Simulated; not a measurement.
# CrRhN3: a trial structure relaxed

Aim: relax a trial structure of CrRhN3 and see where it ends.

Computed with an electronic-structure code (DFT PBE, scalar-relativistic, plane waves, PAW, unless a step's input says otherwise).

2 further runs of the same task are left out: 1 that didn't finish, 1 set aside as unsound or not needed.

### 1 The system as given

Symmetry: Pm-3m, No. 221, cubic system. Conventional cell: a = 3.622 Å, b = 3.622 Å, c = 3.622 Å, α = 90.00°, β = 90.00°, γ = 90.00°. Around Cr (site symmetry m-3m) lie 12 N at 2.56 Å. Rh (site symmetry m-3m) is surrounded by 6 N at 1.81 Å. N (site symmetry 4/mmm) is surrounded by 2 Rh at 1.81 Å and 4 Cr at 2.56 Å.

Coordinates:

```cif
data_structure
_symmetry_space_group_name_H-M 'Pm-3m'
_symmetry_Int_Tables_number 221
_cell_length_a 3.6218
_cell_length_b 3.6218
_cell_length_c 3.6218
_cell_angle_alpha 90.000
_cell_angle_beta 90.000
_cell_angle_gamma 90.000
_cell_volume 47.51
loop_
_atom_site_label
_atom_site_type_symbol
_atom_site_symmetry_multiplicity
_atom_site_Wyckoff_symbol
_atom_site_fract_x
_atom_site_fract_y
_atom_site_fract_z
_atom_site_occupancy
Cr1 Cr 1 a 0.00000 0.00000 0.00000 1
Rh1 Rh 1 b 0.50000 0.50000 0.50000 1
N1 N 3 c 0.50000 0.50000 0.00000 1
```

The cell is invented: species swapped into a database cell of NdVO3 (Pm-3m, No. 221), with Cr on the Nd sites, Rh on the V sites and N on the O sites. Its size is a rough estimate.

### 2 Probe: one point on a coarse mesh

File input.yaml:

```yaml
crystal:
  lattice:
    - [3.62179963, 0.0, 0.0]
    - [0.0, 3.62179963, 0.0]
    - [0.0, 0.0, 3.62179963]
  atoms:
    - { symbol: Cr, position: [0.0, 0.0, 0.0], spin: 3.0 }
    - { symbol: Rh, position: [0.5, 0.5, 0.5], spin: 1.0 }
    - { symbol: "N", position: [0.5, 0.5, 0.0] }
    - { symbol: "N", position: [0.0, 0.5, 0.5] }
    - { symbol: "N", position: [0.5, 0.0, 0.5] }
basis:
  ecutwfc: 420
kpoints:
  mp_grid: { grid: [6, 6, 6] }
hamiltonian:
  xc: pbe
scf:
  occupations: { method: gaussian, width: 0.1 }
  lower_state_search: "off"
output:
  forces: true
  stress: true
  eigenvalues: true
  populations: true
magnetization:
  spin_polarized: true
```

Launch:

```console
$ dft run input.yaml --threads 1 --pin off --max-ram 2048MiB --backend cpu --events-out ev --progress --plain --runs-dir out
```

Log, shortened:

```text
Warning: RAYON_NUM_THREADS=1 ignored (pool sized by the plan → 1); use --threads N
[...]
Pseudopotentials: kind: paw
Pseudopotential: Cr, paw, valence charge 14, recommended cutoff 420 eV (normal), Cr.paw
Pseudopotential: Rh, paw, valence charge 17, recommended cutoff 420 eV (normal), Rh.paw
Pseudopotential: N, paw, valence charge 5, recommended cutoff 420 eV (normal), N.paw
Functional definition: PBE
[...]
Crystal: 5 atoms, lattice volume = 47.509 Å³
Basis set: ecut = 420 eV, 925 PW (Γ), exchange–correlation on 50×50×50 points (8 copies of the dense FFT grid, shifted against one another)
Bands: 30, of which v1, the nominal top of the filled ones, is band 23 counted from 1 (22 counted from 0)
Symmetry: 48 space group operations
Space group: Pm-3m (ITA 221), of the structure as read, at distance tolerance 3.6e-5 Å
Magnetic group: BNS 221.92 (UNI 1594), of the structure as read, at distance tolerance 3.6e-5 Å
k-points: 20 of 216
[...]
Starting moments: Σ|m| = 4 μB on 2 of 5 sites
[...]
SCF iter   1: F=—  HF=-10934.617853 eV  |F-HF|=—  |Δ(HF+E_count)|=         —  Δρ=2.44e-1 (↑2.44e-1 ↓1.53e-1)  dr2=1.03e2  dr2_m=1.28e0  M=4.237 μB ∫|m|=4.243 μB  β_m=0.30  ethr=3.10e-3  ⟨swp⟩=4.9  Hψ=4054  notcnv=0
[...]
spin=Collinear: Kerker preconditioning applied to the charge; magnetization (m = ρ↑ − ρ↓) channel mixes plain (no charge-response kernel on spin).
[...]
SCF converged after 18 iterations
Magnetization: 1.5915 μB (23.7957 up, 22.2043 down)
Absolute magnetization: 5.1912 μB (∫|ρ↑−ρ↓|, with the PAW one-centre terms)
Spin contamination: 1.4207 ħ² per cell (⟨S²⟩ above its minimum at these occupations)
Per-site moments (μB) at R_I (Å): [(3.144493841645536, 1.0564121198696705), (-0.23148194960567225, 0.7469961736875), (-0.39803983514937336, 0.7469961736875), (-0.398039835149373, 0.7469961736875), (-0.3980398351493732, 0.7469961736875)]
Free energy (F): -10923.702297 eV
[...]
E sigma→0 (E₀):  -10923.694499 eV
Entropy (-TS):   -0.015597 eV (-3.119 meV/atom)
Fermi energy:    15.764507 eV
[...]
--- Forces (eV/Å), atoms counted from 1 ---
  atom   1  Cr    -0.00000000    -0.00000000    -0.00000000
  atom   2  Rh     0.00000000     0.00000000     0.00000000
  atom   3  N      0.00000000    -0.00000000    -0.00000000
  atom   4  N      0.00000000    -0.00000000     0.00000000
  atom   5  N      0.00000000    -0.00000000     0.00000000
[...]
--- Stress (GPa, compression-positive) ---
       52.382928      -0.000000       0.000000
        0.000000      52.382928       0.000000
        0.000000       0.000000      52.382928
  P = ⅓ Tr σ = 52.3829 GPa (523.829 kbar)
--- Band table (eV; the first three rows and the last of 40) ---
[...]
--- Löwdin populations: 5 sites ---
  site symbol       q [e]    m [muB]
     0     Cr     13.0880     3.4534
     1     Rh     15.7291    -0.2009
     2      N      5.6639    -0.5552
     3      N      5.6639    -0.5552
     4      N      5.6639    -0.5552
  spilling = 0.004156 (of n_electrons = 46.000000)
```

Run time: 6.3 s. Hardware: 1 thread of AMD EPYC 7R43 (Zen 3), shared host; peak memory 0.41 GiB.

Per atom:

| atom | moment in the atom's sphere (μB) | Löwdin electrons |
| --- | --- | --- |
| Cr1 | 3.14 | 13.09 |
| Rh2 | -0.23 | 15.73 |
| N3 | -0.40 | 5.66 |
| N4 | -0.40 | 5.66 |
| N5 | -0.40 | 5.66 |

The Löwdin counts miss 0.19 of the 46 electrons, which the atomic orbitals do not span, so they are no charges.

From the probe: pressure 52.4 GPa, largest force 0.00 eV/Å, gap on this mesh none (metal). A cheap, loose relaxation comes first.

### 3 A loose first relaxation

input.yaml: that of step 2 with these lines changed.

```diff
@@ -27 +27,6 @@
   spin_polarized: true
+relax:
+  adjacent_minimum: "off"
+  f_tol: 0.04
+  max_steps: 70
+  cell: { stress_tol: 0.4 }
```

Launch:

```console
$ dft run input.yaml --threads 1 --pin off --max-ram 2048MiB --backend cpu --events-out ev --progress --plain --runs-dir out
```

Log:

```text
Warning: RAYON_NUM_THREADS=1 ignored (pool sized by the plan → 1); use --threads N
Engine: dft, x86_64-unknown-linux-gnu
Pseudopotentials: kind: paw
Pseudopotential: Cr, paw, valence charge 14, recommended cutoff 420 eV (normal), Cr.paw
Pseudopotential: Rh, paw, valence charge 17, recommended cutoff 420 eV (normal), Rh.paw
Pseudopotential: N, paw, valence charge 5, recommended cutoff 420 eV (normal), N.paw
Functional definition: PBE
  parameter kappa = 0.804
  parameter beta = 0.06672455060314922
  exchange = pbe_x(kappa = kappa, mu = beta*pi^2/3)
  correlation = pbe_c(beta = beta)
Crystal: 5 atoms, lattice volume = 47.509 Å³
Basis set: ecut = 420 eV, 925 PW (Γ), exchange–correlation on 50×50×50 points (8 copies of the dense FFT grid, shifted against one another)
Bands: 30, of which v1, the nominal top of the filled ones, is band 23 counted from 1 (22 counted from 0)
Symmetry: 48 space group operations
Space group: Pm-3m (ITA 221), of the structure as read, at distance tolerance 3.6e-5 Å
Magnetic group: BNS 221.92 (UNI 1594), of the structure as read, at distance tolerance 3.6e-5 Å
k-points: 20 of 216
Non-local potential: Cr, projectors of the file, l = 0: 3, l = 1: 2, l = 2: 3, l = 3: 1
Non-local potential: Rh, projectors of the file, l = 0: 3, l = 1: 2, l = 2: 2, l = 3: 1
Non-local potential: N, projectors of the file, l = 0: 2, l = 1: 2, l = 2: 1
PAW form: soft (Blöchl's): semilocal exchange-correlation on the pseudo side does not see the compensation charge
PAW one-centre angular grid: Cr, 590 points (default); XC on 64 Gauss nodes
PAW one-centre angular grid: Rh, 590 points (default); XC on 64 Gauss nodes
PAW one-centre angular grid: N, 110 points (default); XC on 64 Gauss nodes
Initial density: superposition of atomic densities (chi_scale 0.1, normalization cell, long waves kept (reshape's long-wave potential 0.01 eV rms))
Starting moments: Σ|m| = 4 μB on 2 of 5 sites
Initial wavefunctions: pseudopotential atomic-orbital guess
Functional: x = pbe(κ = 0.804, μ = 0.2195149727645171), c = pbe(β = 0.06672455060314922)
SCF iter   1: F=—  HF=-10934.617853 eV  |F-HF|=—  |Δ(HF+E_count)|=         —  Δρ=2.44e-1 (↑2.44e-1 ↓1.53e-1)  dr2=1.03e2  dr2_m=1.28e0  M=4.237 μB ∫|m|=4.243 μB  β_m=0.30  ethr=3.10e-3  ⟨swp⟩=4.9  Hψ=4054  notcnv=0
preconditioner: auto → Kerker (q_TF=auto, 2.714 Å⁻¹)  [metal: Δε(μ)=0.021 eV  Ē_g=9.288 eV  σ=0.100 eV  W_gap=0.12  n_scr=18 (ndim 8)  ℏωp=29.5 eV  f_vac=0.000  D(μ)=3.52/eV (n_scr^D=32)]
spin=Collinear: Kerker preconditioning applied to the charge; magnetization (m = ρ↑ − ρ↓) channel mixes plain (no charge-response kernel on spin).
SCF iter   2: F=—  HF=-10924.553956 eV  |F-HF|=—  |Δ(HF+E_count)|=    1.01e1  Δρ=1.94e-1 (↑1.94e-1 ↓7.99e-2)  dr2=3.10e1  dr2_m=3.56e0  M=1.411 μB ∫|m|=2.227 μB  β_m=0.30  ethr=3.10e-3  ⟨swp⟩=3.4  Hψ=3033  notcnv=0  defer=33
SCF iter   3: F=—  HF=-10923.903823 eV  |F-HF|=—  |Δ(HF+E_count)|=   6.50e-1  Δρ=9.33e-2 (↑9.33e-2 ↓3.83e-2)  dr2=9.55e0  dr2_m=4.94e-1  M=2.894 μB ∫|m|=3.814 μB  β_m=0.30  ethr=3.10e-3  ⟨swp⟩=2.6  Hψ=2569  notcnv=0  defer=37
SCF iter   4: F=—  HF=-10923.403750 eV  |F-HF|=—  |Δ(HF+E_count)|=   5.00e-1  Δρ=3.35e-2 (↑3.35e-2 ↓2.72e-2)  dr2=2.42e-1  dr2_m=2.14e-1  M=2.546 μB ∫|m|=3.778 μB  β_m=0.30  ethr=3.10e-3  ⟨swp⟩=2.1  Hψ=1682  notcnv=0  defer=34
SCF iter   5: F=—  HF=-10923.571690 eV  |F-HF|=—  |Δ(HF+E_count)|=   1.68e-1  Δρ=3.06e-2 (↑2.59e-2 ↓3.06e-2)  dr2=1.12e0  dr2_m=1.67e-1  M=2.155 μB ∫|m|=3.684 μB  β_m=0.30  ethr=5.26e-4  ⟨swp⟩=2.1  Hψ=2525  notcnv=0  defer=35
SCF iter   6: F=—  HF=-10923.553647 eV  |F-HF|=—  |Δ(HF+E_count)|=   1.80e-2  Δρ=1.88e-2 (↑1.54e-2 ↓1.88e-2)  dr2=9.31e-3  dr2_m=1.26e-1  M=2.271 μB ∫|m|=4.002 μB  β_m=0.30  ethr=5.26e-4  ⟨swp⟩=2.0  Hψ=1510  notcnv=0  defer=36
SCF iter   7: F=—  HF=-10923.584902 eV  |F-HF|=—  |Δ(HF+E_count)|=   3.13e-2  Δρ=1.54e-2 (↑1.38e-2 ↓1.54e-2)  dr2=4.57e-3  dr2_m=9.27e-2  M=2.215 μB ∫|m|=4.132 μB  β_m=0.30  ethr=2.02e-5  ⟨swp⟩=2.0  Hψ=2337  notcnv=0  defer=36
SCF iter   8: F=—  HF=-10923.609841 eV  |F-HF|=—  |Δ(HF+E_count)|=   2.49e-2  Δρ=1.40e-2 (↑1.40e-2 ↓1.28e-2)  dr2=1.72e-3  dr2_m=7.83e-2  M=2.161 μB ∫|m|=4.280 μB  β_m=0.30  ethr=9.94e-6  ⟨swp⟩=2.2  Hψ=1796  notcnv=0  defer=36
Mixer restart at iter 8: flushing history
spin-set hold released at iteration 8 (site moments contracting): the magnetisation degrees of freedom join the quasi-Newton model from the next iteration; the mixer history was flushed
SCF iter   9: F=—  HF=-10923.629782 eV  |F-HF|=—  |Δ(HF+E_count)|=   1.99e-2  Δρ=1.18e-2 (↑1.16e-2 ↓1.18e-2)  dr2=2.15e-4  dr2_m=5.95e-2  M=2.089 μB ∫|m|=4.392 μB  β_m=0.43  ethr=3.73e-6  ⟨swp⟩=2.0  Hψ=1760  notcnv=0  defer=36
SCF iter  10: F=—  HF=-10923.688025 eV  |F-HF|=—  |Δ(HF+E_count)|=   5.82e-2  Δρ=1.51e-2 (↑1.51e-2 ↓3.73e-3)  dr2=1.07e-1  dr2_m=3.34e-2  M=1.901 μB ∫|m|=4.854 μB  β_m=0.43  ethr=4.67e-7  ⟨swp⟩=3.0  Hψ=2877  notcnv=0  defer=36
SCF iter  11: F=—  HF=-10923.700451 eV  |F-HF|=—  |Δ(HF+E_count)|=   1.24e-2  Δρ=3.14e-3 (↑3.14e-3 ↓2.66e-3)  dr2=2.71e-3  dr2_m=3.08e-3  M=1.613 μB ∫|m|=5.179 μB  β_m=0.64  ethr=4.67e-7  ⟨swp⟩=3.1  Hψ=3000  notcnv=0  defer=39
SCF iter  12: F=—  HF=-10923.701882 eV  |F-HF|=—  |Δ(HF+E_count)|=   1.43e-3  Δρ=1.97e-3 (↑1.97e-3 ↓1.63e-3)  dr2=2.47e-3  dr2_m=9.72e-4  M=1.617 μB ∫|m|=5.144 μB  β_m=0.82  ethr=4.67e-7  ⟨swp⟩=2.0  Hψ=2009  notcnv=0  defer=39
SCF iter  13: F=—  HF=-10923.702396 eV  |F-HF|=—  |Δ(HF+E_count)|=   5.14e-4  Δρ=6.43e-4 (↑6.43e-4 ↓2.66e-4)  dr2=3.15e-4  dr2_m=5.29e-5  M=1.580 μB ∫|m|=5.204 μB  β_m=0.77  ethr=4.67e-7  ⟨swp⟩=2.1  Hψ=2052  notcnv=0  defer=39
SCF iter  14: F=—  HF=-10923.702388 eV  |F-HF|=—  |Δ(HF+E_count)|=   8.25e-6  Δρ=2.74e-4 (↑2.74e-4 ↓1.48e-4)  dr2=4.80e-5  dr2_m=1.09e-5  M=1.587 μB ∫|m|=5.199 μB  β_m=0.71  ethr=4.67e-7  ⟨swp⟩=2.3  Hψ=1670  notcnv=0  defer=39
SCF iter  15: F=—  HF=-10923.702296 eV  |F-HF|=—  |Δ(HF+E_count)|=   9.17e-5  Δρ=5.92e-5 (↑5.92e-5 ↓4.63e-5)  dr2=1.09e-6  dr2_m=8.55e-7  M=1.592 μB ∫|m|=5.192 μB  β_m=0.85  ethr=1.04e-7  ⟨swp⟩=2.0  Hψ=1789  notcnv=0  defer=39
SCF iter  16: F=—  HF=-10923.702297 eV  |F-HF|=—  |Δ(HF+E_count)|=   5.87e-7  Δρ=3.00e-5 (↑3.00e-5 ↓2.59e-5)  dr2=5.67e-7  dr2_m=2.20e-7  M=1.591 μB ∫|m|=5.195 μB  β_m=0.89  ethr=2.38e-9  ⟨swp⟩=2.0  Hψ=1776  notcnv=0  defer=39
iter 17 did not close the SCF: its close was put off for a magnetic moment that had not settled (scf_convergence_deferred on its scf_iter line)
SCF iter  17: F=-10923.702297 eV  HF=-10923.702297 eV  |F-HF|=3.22e-8  |Δ(HF+E_count)|=   1.76e-7  Δρ=1.24e-5 (↑1.24e-5 ↓6.71e-6)  dr2=6.12e-8  dr2_m=3.01e-8  M=1.591 μB ∫|m|=5.194 μB  β_m=0.95  ethr=2.17e-10  ⟨swp⟩=6.3  Hψ=4911  notcnv=0
SCF iter  18: F=-10923.702297 eV  HF=-10923.702297 eV  |F-HF|=1.00e-9  |Δ(HF+E_count)|=   2.78e-8  Δρ=1.69e-6 (↑1.69e-6 ↓9.88e-7)  dr2=1.85e-9  dr2_m=3.76e-10  M=1.591 μB ∫|m|=5.194 μB  ethr=1.33e-10  ⟨swp⟩=2.0  Hψ=3656  notcnv=0
SCF 1 converged in 18 iterations: F = -10923.702297 eV  dr2 = 1.85e-9
relax step   1: F+E_penalty+E_count = -10923.70229726 eV  Δ(F+E_penalty+E_count) = +0.000e0 eV  max|allowed force component| = 2.167e-29 eV/Å  Δτ_max = 0.0000 Å  P = +52.383 GPa  Ω = 47.509 Å³  (18 SCF iters, dr2 threshold 1.00e-7 eV, accepted)
[... from here on, the SCF cycles and remarks between the steps are left out ...]
relax step   2: F+E_penalty+E_count = -10924.89528898 eV  Δ(F+E_penalty+E_count) = -1.193e0 eV  max|allowed force component| = 2.135e-29 eV/Å  Δτ_max = 0.0000 Å  P = +11.004 GPa  Ω = 54.133 Å³  energy of the carried Pulay correction = -2.492e-2 eV  (10 SCF iters, dr2 threshold 5.00e-7 eV, accepted)
relax step   3: F+E_penalty+E_count = -10924.97795904 eV  Δ(F+E_penalty+E_count) = -8.267e-2 eV  max|allowed force component| = 8.599e-30 eV/Å  Δτ_max = 0.0000 Å  P = +3.140 GPa  Ω = 56.215 Å³  energy of the carried Pulay correction = -3.210e-2 eV  (10 SCF iters, dr2 threshold 5.00e-7 eV, accepted)
relax step   4: F+E_penalty+E_count = -10924.98379034 eV  Δ(F+E_penalty+E_count) = -5.831e-3 eV  max|allowed force component| = 1.668e-29 eV/Å  Δτ_max = 0.0000 Å  P = -0.171 GPa  Ω = 57.217 Å³  energy of the carried Pulay correction = -3.546e-2 eV  (8 SCF iters, dr2 threshold 5.00e-7 eV, accepted)
relax step   5: F+E_penalty+E_count = -10925.07566255 eV  Δ(F+E_penalty+E_count) = -9.187e-2 eV  max|allowed force component| = 2.229e-29 eV/Å  Δτ_max = 0.0000 Å  P = +2.025 GPa  Ω = 57.217 Å³  stress off target by 2.02e0 GPa  SCF on the basis re-selected at this cell (its energy is not comparable with the rows above)  (10 SCF iters)
relax step   6: F+E_penalty+E_count = -10925.07782132 eV  Δ(F+E_penalty+E_count) = -2.159e-3 eV  max|allowed force component| = 3.039e-29 eV/Å  Δτ_max = 0.0000 Å  P = +0.212 GPa  Ω = 57.862 Å³  energy of the carried Pulay correction = -2.320e-3 eV  (8 SCF iters, dr2 threshold 5.00e-7 eV, accepted)
relax step   7: F+E_penalty+E_count = -10925.08002868 eV  Δ(F+E_penalty+E_count) = -2.207e-3 eV  max|allowed force component| = 5.039e-30 eV/Å  Δτ_max = 0.0000 Å  P = +0.216 GPa  Ω = 57.862 Å³  stress off target by 2.16e-1 GPa  SCF on the basis re-selected at this cell (its energy is not comparable with the rows above)  (6 SCF iters)
basis re-selected at this cell: Δ(F+E_penalty+E_count) = -2.207e-3 eV, ΔP = +0.004 GPa vs the last step (what re-selecting the basis moved, of the pressure what is left beyond the Pulay correction that the steps carried, after the strain that the cell walked since its last selection, with what the two solves' SCF thresholds leave and, on support functions, any second-order correction that the steps lacked; it is no measure of the basis error at this ecutwfc). This SCF's stress stands 2.16e-1 GPa from its target on what of the cell is left free (relax.cell.stress_tol is 4.00e-1 GPa) and its largest allowed force component is 5.04e-30 eV/Å (relax.f_tol is 4.00e-2 eV/Å): within both
SCF converged after 6 iterations
Magnetization: 0.9331 μB (23.4666 up, 22.5334 down)
Absolute magnetization: 6.6749 μB (∫|ρ↑−ρ↓|, with the PAW one-centre terms)
Spin contamination: 2.4876 ħ² per cell (⟨S²⟩ above its minimum at these occupations)
Per-site moments (μB) at R_I (Å): [(3.5616074388370125, 1.1281688032797403), (-0.4513440936054962, 0.7977358111222165), (-0.6337028731840385, 0.7977358111222165), (-0.633702873184039, 0.7977358111222165), (-0.6337028731840386, 0.7977358111222165)]
Free energy (F): -10925.080029 eV
Harris-Foulkes:  -10925.080029 eV  (|F-HF|=1.82e-11)
Internal energy: -10925.060754 eV  (E = F + TS)
E sigma→0 (E₀):  -10925.070391 eV
Entropy (-TS):   -0.019275 eV (-3.855 meV/atom)
Fermi energy:    11.886755 eV
--- Per-component energies (eV) ---
  E_band       = -464.364238
  E_kinetic    = 1290.952224
  E_local      = -4343.347728  (includes V_loc(G=0)·N_el)
  E_nonlocal   = 574.503379
  E_hartree    = 1628.832286
  E_xc         = -534.488166
  E_vxc        = -675.891280  (∫ρ·V_xc dr)
  E_paw        = -5164.129049  (= ΣΔE_a)
  E_vpaw       = -568.248374  (= ΣTr[D̂ρ^β])
  E_aug_tail   = 0.001272  (compensation charges beyond the density's cutoff)
  E_ewald      = -4377.384973
  E_smearing   = -0.019275  (= −TS)
  E_closure    = 0.000000  (closes the sum)
  Σ components = -10925.080029   (vs F -10925.080029, Δ=0.00e0)
--- Forces (eV/Å), atoms counted from 1 ---
  atom   1  Cr     0.00000000    -0.00000000    -0.00000000
  atom   2  Rh    -0.00000000     0.00000000    -0.00000000
  atom   3  N     -0.00000000     0.00000000    -0.00000000
  atom   4  N      0.00000000     0.00000000    -0.00000000
  atom   5  N      0.00000000    -0.00000000     0.00000000
  max |Σ_I F_I| component: 2.66e-30 eV/Å
--- Stress (GPa, compression-positive) ---
        0.215783       0.000000       0.000000
        0.000000       0.215783       0.000000
        0.000000       0.000000       0.215783
  P = ⅓ Tr σ = 0.2158 GPa (2.158 kbar)
--- Band table (eV; the first three rows and the last of 40) ---
  k-point 0 ↑: bands = ["-68.2113", "-60.9155", "-36.0969", "-36.0969", "-36.0969", "-32.2700", "-32.2700", "-32.2700", "-3.5930", "-1.7803", "-1.7803", "8.0184", "8.0184", "8.0184", "8.5520", "8.5520", "8.5520", "10.5212", "10.5212", "11.0523", "11.0523", "11.0523", "11.5134", "11.5134", "11.5134", "11.8737", "11.8737", "11.8737", "12.5099", "12.5099"]
[... 3 lines left out ...]
--- Relaxed structure (5 steps of the walk, 5 accepted, 2 SCFs on fresh bases) ---
  F+E_penalty+E_count = -10925.08002868 eV   max|allowed force component| = 5.039e-30 eV/Å   (the final SCF, on the basis selected at the relaxed cell)
  cell:  # Å, volume = 57.8623 Å³
    - [3.8678099933198373, -1.731330772923109e-33, -4.172848212839011e-34]
    - [-1.731330772923109e-33, 3.8678099933198373, 0.0]
    - [-4.172848212839011e-34, 0.0, 3.8678099933198373]
  atoms:
    - { symbol: Cr, position: [6.181715691294781e-35, -1.2961661933365028e-35, -3.018848612687471e-36] }
    - { symbol: Rh, position: [0.5, 0.5, 0.5] }
    - { symbol: N, position: [0.5, 0.5, 8.58571623793646e-37] }
    - { symbol: N, position: [-1.6839082169849766e-35, 0.5, 0.5] }
    - { symbol: N, position: [0.5, 3.1019361891807773e-36, 0.5] }
--- Löwdin populations: 5 sites ---
  site symbol       q [e]    m [muB]
     0     Cr     13.0657     3.8926
     1     Rh     15.8219    -0.4025
     2      N      5.6426    -0.8566
     3      N      5.6426    -0.8566
     4      N      5.6426    -0.8566
  spilling = 0.004011 (of n_electrons = 46.000000)
```

Wall time 28 s (1 thread of AMD EPYC 7R43 (Zen 3), shared host); peak memory 0.43 GiB.

Step by step:

```
step  E - E(step 1) (eV/cell)  largest force component (eV/Å)  pressure (GPa)  volume (Å³)
   1                   0.0000                          0.0000           52.38        47.51
   2                  -1.1930                          0.0000           11.00        54.13
   3                  -1.2757                          0.0000            3.14        56.21
   4                  -1.2815                          0.0000           -0.17        57.22
   5                  -1.3734                          0.0000            2.02        57.22
   6                  -1.3755                          0.0000            0.21        57.86
   7                  -1.3777                          0.0000            0.22        57.86
```

Step 1 is the start. Steps 5, 7 each repeat the geometry before them on a plane-wave basis chosen anew, so the energy can jump there without any move.

|  | before | after | change |
| --- | --- | --- | --- |
| a (Å) | 3.622 | 3.868 | +6.8 % |
| b (Å) | 3.622 | 3.868 | +6.8 % |
| c (Å) | 3.622 | 3.868 | +6.8 % |
| volume (Å³/atom) | 9.50 | 11.57 | +21.8 % |
| shortest distance (Å) | 1.811 | 1.934 | +6.8 % |
| space group (0.01 Å) | Pm-3m | Pm-3m | same |

Forces and stress were held to the start's 48 operations: a distortion of lower symmetry was not tested.

Per atom:

| atom | moment in the atom's sphere (μB) | Löwdin electrons |
| --- | --- | --- |
| Cr1 | 3.56 | 13.07 |
| Rh2 | -0.45 | 15.82 |
| N3 | -0.63 | 5.64 |
| N4 | -0.63 | 5.64 |
| N5 | -0.63 | 5.64 |

The Löwdin counts miss 0.18 of the 46 electrons, which the atomic orbitals do not span, so they are no charges.

[end of part 1 of 2]
